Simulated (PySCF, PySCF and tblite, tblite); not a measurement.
**C₅H₇As: a path driven as a shift of bonds, and NMR exchange**

Aim: the barrier and rate of a shift of bonds in C₅H₇As (`[AsH2]C1C=CC=C1`), and what it does to NMR lines.

Programs: PySCF 2.14.0 with density-fitted response routines of our own, and tblite 0.8.0. All values are computed, except where a source is named. Atoms count from 0 throughout.

### Step 1. The starting structure

13 atoms, charge 0, multiplicity 1; geometry from: force field or distance geometry start.

Bonds of the start (Å): As0–C1 1.99, As0–H6 1.57, As0–H7 1.57, C1–C2 1.49, C1–C5 1.49, C1–H8 1.11, C2–C3 1.34, C2–H9 1.08, C3–C4 1.44, C3–H10 1.09, C4–C5 1.32, C4–H11 1.08, C5–H12 1.08.

### Step 2. GFN2-xTB relaxation, start minimum

Job settings and geometry (Å):

```
{"job": {"xc": "GFN2-xTB", "basis": "xTB", "kind": "relax"}, "charge": 0, "multiplicity": 1}
As     1.994000    -0.675300     0.972100
C      0.614600    -0.482000    -0.450900
C     -0.629700    -1.192800    -0.047300
C     -1.640000    -0.321100     0.030200
C     -1.149200     0.997900    -0.269600
C      0.138100     0.924800    -0.556200
H      1.205000     0.249600     1.966300
H      2.841900     0.518800     0.415100
H      1.001500    -0.861400    -1.415900
H     -0.734900    -2.253000     0.136500
H     -2.659500    -0.584900     0.302700
H     -1.739000     1.905000    -0.286100
H      0.752800     1.774900    -0.814800
```

Started as:

```sh
OMP_NUM_THREADS=1 python ens_run.py task.json out
```

This one command runs the whole study; its stages follow in the order run.

What it wrote:

```text
step      E/eV     max force
  0    -451.22315    1.332
  1    -451.26245    1.066
  2    -451.29454    0.485
  3    -451.31898    0.407
  4    -451.32657    0.433
  5    -451.34820    0.257
  6    -451.35231    0.145
  7    -451.35386    0.088
  8    -451.35489    0.101
  9    -451.35609    0.090
 10    -451.35728    0.102
 11    -451.35842    0.094
 12    -451.35954    0.090
 13    -451.36063    0.088
 14    -451.36144    0.061
 15    -451.36190    0.049
 16    -451.36219    0.046
 17    -451.36253    0.051
 18    -451.36299    0.066
 19    -451.36344    0.063
 20    -451.36375    0.046
 21    -451.36395    0.046
 22    -451.36416    0.043
 23    -451.36442    0.059
 24    -451.36476    0.062
 25    -451.36516    0.053
 26    -451.36562    0.065
 27    -451.36610    0.075
 28    -451.36649    0.063
 29    -451.36673    0.036
 30    -451.36686    0.029
 31    -451.36694    0.026
 32    -451.36699    0.025
 33    -451.36702    0.015
 34    -451.36704    0.012
 35    -451.36705    0.011
 36    -451.36707    0.015
 37    -451.36709    0.015
 38    -451.36711    0.014
 39    -451.36713    0.011
 40    -451.36714    0.009
 41    -451.36716    0.010
 42    -451.36718    0.012
 43    -451.36720    0.015
 44    -451.36722    0.015
 45    -451.36725    0.014
 46    -451.36728    0.015
 47    -451.36730    0.014
 48    -451.36732    0.008
 49    -451.36733    0.007
 50    -451.36733    0.008
 51    -451.36734    0.007
 52    -451.36735    0.007
 53    -451.36735    0.009
 54    -451.36736    0.008
 55    -451.36736    0.005
 56    -451.36737    0.007
 57    -451.36737    0.008
 58    -451.36738    0.007
 59    -451.36739    0.006
 60    -451.36739    0.008
 61    -451.36740    0.006
 62    -451.36741    0.006
 63    -451.36741    0.007
 64    -451.36742    0.009
 65    -451.36743    0.009
 66    -451.36744    0.006
 67    -451.36744    0.005
 68    -451.36745    0.004
 69    -451.36745    0.005
 70    -451.36745    0.006
 71    -451.36746    0.004
 72    -451.36746    0.002
```

Relaxing gained 0.144 eV and moved the atoms by 0.09 Å on average (rms).

### Step 3. Relaxed scan, to the middle

Job settings and geometry (Å):

```
{"job": {"xc": "GFN2-xTB", "basis": "xTB", "coordinate": [["d", [0, 1], 1], ["d", [0, 5], -1]], "kind": "drive"}, "charge": 0, "multiplicity": 1}
As     1.924254    -0.651437     0.998950
C      0.589769    -0.480551    -0.509841
C     -0.636514    -1.201852    -0.097641
C     -1.628173    -0.311413     0.086208
C     -1.146490     1.004500    -0.240831
C      0.141447     0.920965    -0.622643
H      1.176879     0.266411     1.917076
H      2.757492     0.513699     0.533235
H      1.094502    -0.887380    -1.389517
H     -0.680495    -2.270192     0.036026
H     -2.631697    -0.523481     0.411763
H     -1.745786     1.896889    -0.191189
H      0.780423     1.724328    -0.949324
```

What it wrote:

```text
point  coordinate     E/eV
  0     -0.709     -451.33106
  1     -0.560     -451.22424
  2     -0.404     -451.05026
  3     -0.224     -450.83282
  4      0.008     -450.71240
```

The highest point is number 4, 14.3 kcal/mol above the first.

### Step 4. Relaxed scan, from the middle, back

Job settings and geometry (Å):

```
{"job": {"xc": "GFN2-xTB", "basis": "xTB", "coordinate": [["d", [0, 1], 1], ["d", [0, 5], -1]], "kind": "drive"}, "charge": 0, "multiplicity": 1}
As     1.776150    -0.177721     1.012054
C      0.425585    -0.743442    -0.789176
C     -0.760635    -1.327373    -0.362496
C     -1.597557    -0.319548     0.115803
C     -0.968311     0.908281    -0.009566
C      0.309854     0.705762    -0.544436
H      1.081232     0.714920     1.995741
H      2.653153     0.991308     0.628974
H      1.178638    -1.204343    -1.414183
H     -0.993133    -2.376779    -0.402885
H     -2.591996    -0.474771     0.498140
H     -1.394145     1.863382     0.240690
H      0.898916     1.456916    -1.049665
```

What it wrote:

```text
point  coordinate     E/eV
  0     -0.136     -450.75483
  1     -0.267     -450.88380
  2     -0.379     -451.02087
  3     -0.480     -451.14285
  4     -0.576     -451.23998
  5     -0.670     -451.31007
  6     -0.763     -451.35189
  7     -0.856     -451.36573
```

### Step 5. Relaxed scan, from the middle, on

job is that of step 4.

What it wrote:

```text
point  coordinate     E/eV
  0      0.153     -450.78677
  1      0.269     -450.89236
  2      0.374     -450.99714
  3      0.475     -451.09186
  4      0.563     -451.29982
  5      0.658     -451.33738
  6      0.754     -451.35493
  7      0.848     -451.35149
```

### Step 6. Nudged elastic band, leg 1

Job settings and geometry (Å):

```
{"job": {"xc": "GFN2-xTB", "basis": "xTB", "kind": "neb"}, "charge": 0, "multiplicity": 1}
As     1.926852    -0.653085     0.992687
C      0.591514    -0.482007    -0.515238
C     -0.636157    -1.200231    -0.101404
C     -1.626852    -0.307927     0.078497
C     -1.143174     1.006283    -0.252881
C      0.145201     0.919827    -0.632603
H      1.180157     0.263893     1.912017
H      2.759504     0.512437     0.526899
H      1.094958    -0.891832    -1.394362
H     -0.681336    -2.268041     0.036537
H     -2.630994    -0.517691     0.403904
H     -1.741759     1.899425    -0.207930
H      0.785479     1.721213    -0.961510
```

What it wrote:

```text
image   E - E0 / eV
  0       0.0000
  1       0.1467
  2       0.6837
  3       0.2256
  4       0.1198
  5       0.0388
  6       0.0093
```

The run did not converge, so its numbers are no properties of the molecule.

### Step 7. Saddle search, leg 1

Job settings and geometry (Å):

```
{"job": {"xc": "GFN2-xTB", "basis": "xTB", "kind": "saddle"}, "charge": 0, "multiplicity": 1}
As     1.774785    -0.178998     1.018286
C      0.424220    -0.744718    -0.782945
C     -0.762000    -1.328650    -0.356265
C     -1.598923    -0.320825     0.122034
C     -0.969676     0.907005    -0.003334
C      0.308489     0.704486    -0.538204
H      1.079866     0.713644     2.001972
H      2.651787     0.990032     0.635206
H      1.177272    -1.205620    -1.407952
H     -0.994499    -2.378055    -0.396653
H     -2.593362    -0.476047     0.504371
H     -1.395510     1.862106     0.246921
H      0.897551     1.455640    -1.043434
```

What it wrote:

```text
step      E/eV     max force
  0    -450.71240   0.1597
  1    -450.71391   0.0470
  2    -450.72168   0.1579
  3    -450.71687   0.0404
  4    -450.72197   0.0613
  5    -450.72821   0.0736
  6    -450.73542   0.0680
  7    -450.74637   0.1005
  8    -450.75817   0.1105
  9    -450.77000   0.1131
 10    -450.78097   0.1125
 11    -450.79243   0.0978
 12    -450.79882   0.1668
 13    -450.79621   0.0419
 14    -450.79970   0.0477
 15    -450.80150   0.0580
 16    -450.80192   0.0058
 17    -450.80192   0.0017
lowest wavenumbers (cm-1): -357.2 168.3 217.2 300.9 429.7 574.7
```

Point group C1; 1 imaginary mode, 357i cm⁻¹, carried by C5, C1, As0, H7. It was not shown to link both ends.

### Step 8. Saddle search, leg 1

Job settings and geometry (Å):

```
{"job": {"xc": "GFN2-xTB", "basis": "xTB", "kind": "saddle"}, "charge": 0, "multiplicity": 1}
As     1.811923    -0.262182     0.910181
C      0.431047    -0.695305    -0.805686
C     -0.731035    -1.294165    -0.292051
C     -1.579413    -0.292267     0.150077
C     -0.977496     0.951519    -0.053956
C      0.283594     0.753227    -0.596861
H      0.986114     0.335139     2.012072
H      2.622222     1.023027     0.730291
H      1.177535    -1.160936    -1.441934
H     -0.882530    -2.354905    -0.178409
H     -2.566317    -0.435264     0.553188
H     -1.446539     1.907267     0.080560
H      0.870895     1.524844    -1.067471
```

What it wrote:

```text
step      E/eV     max force
  0    -450.68374   0.7258
  1    -450.71680   0.4484
  2    -450.74226   0.2430
  3    -450.75988   0.1436
  4    -450.77460   0.1766
  5    -450.78728   0.1842
  6    -450.79713   0.1152
  7    -450.80085   0.1276
  8    -450.80177   0.0159
  9    -450.79927   0.1793
 10    -450.80191   0.0168
 11    -450.80192   0.0000
lowest wavenumbers (cm-1): -357.2 168.2 216.9 300.9 429.7 574.7
```

Point group C1; 1 imaginary mode, 357i cm⁻¹, carried by C5, C1, As0, H7. It was not shown to link both ends.

### Step 9. DFT refinement, start: B3LYP-D3(BJ)/def2-SVP

Job settings and geometry (Å):

```
{"job": {"xc": "B3LYP", "basis": "def2-SVP", "kind": "refine"}, "charge": 0, "multiplicity": 1}
As     1.924254    -0.651437     0.998950
C      0.589769    -0.480551    -0.509841
C     -0.636514    -1.201852    -0.097641
C     -1.628173    -0.311413     0.086208
C     -1.146490     1.004500    -0.240831
C      0.141447     0.920965    -0.622643
H      1.176879     0.266411     1.917076
H      2.757492     0.513699     0.533235
H      1.094502    -0.887380    -1.389517
H     -0.680495    -2.270192     0.036026
H     -2.631697    -0.523481     0.411763
H     -1.745786     1.896889    -0.191189
H      0.780423     1.724328    -0.949324
```

What it wrote:

```text
step      E/eV     max force
  0    -66129.61099   0.7050
  1    -66129.68748   0.2213
  2    -66129.69677   0.0493
  3    -66129.69713   0.0232
  4    -66129.69715   0.0063
```

It took 57 s on 1 thread of Arm Neoverse V1, shared host; peak memory 0.59 GiB.

Gain 0.086 eV; displacement 0.07 Å root mean square.

**DFT refinement, saddle of leg 1: B3LYP-D3(BJ)/def2-SVP**

Job settings and geometry (Å):

```
{"job": {"xc": "B3LYP", "basis": "def2-SVP", "kind": "refine"}, "charge": 0, "multiplicity": 1}
As     1.915768    -0.115158     0.798888
C      0.458817    -0.752178    -0.790724
C     -0.707485    -1.282562    -0.221006
C     -1.500725    -0.231054     0.208187
C     -0.876773     0.980654    -0.086268
C      0.340710     0.713508    -0.702090
H      0.904393    -0.130688     1.892161
H      2.116472     1.379311     1.030955
H      1.107203    -1.270196    -1.484289
H     -0.944511    -2.329205    -0.147828
H     -2.463556    -0.331084     0.678865
H     -1.281626     1.959072     0.103658
H      0.931311     1.409581    -1.280509
```

What it wrote:

```text
step      E/eV     max force
  0    -66128.77727   0.9231
  1    -66128.87746   0.2129
  2    -66128.87735   0.1197
  3    -66128.88022   0.0225
  4    -66128.88024   0.0170
  5    -66128.88025   0.0022
```

Run time: 69 s. Hardware: 1 thread of Arm Neoverse V1, shared host; peak memory 0.59 GiB.

The energy fell by 0.103 eV, and the atoms moved 0.05 Å (root mean square).

**DFT refinement, end: B3LYP-D3(BJ)/def2-SVP**

Job settings and geometry (Å):

```
{"job": {"xc": "B3LYP", "basis": "def2-SVP", "kind": "refine"}, "charge": 0, "multiplicity": 1}
As     1.552691     0.359534     1.397606
C      0.362379    -0.823604    -0.863940
C     -0.852615    -1.369445    -0.659407
C     -1.688179    -0.417107     0.017302
C     -0.986740     0.713888     0.229114
C      0.394618     0.522349    -0.256857
H      1.615295     1.851824     1.610432
H      2.839294     0.456134     0.615663
H      1.204464    -1.268759    -1.367771
H     -1.174581    -2.351766    -0.958680
H     -2.714183    -0.596976     0.287532
H     -1.334648     1.624427     0.688544
H      0.811862     1.322512    -0.867217
```

What it wrote:

```text
step      E/eV     max force
  0    -66129.62509   0.5636
  1    -66129.69800   0.1868
  2    -66129.70088   0.0224
  3    -66129.70095   0.0093
```

Run time: 46 s. Hardware: 1 thread of Arm Neoverse V1, shared host; peak memory 0.59 GiB.

The energy fell by 0.076 eV, and the atoms moved 0.04 Å (root mean square).

[end of part 1 of 2]
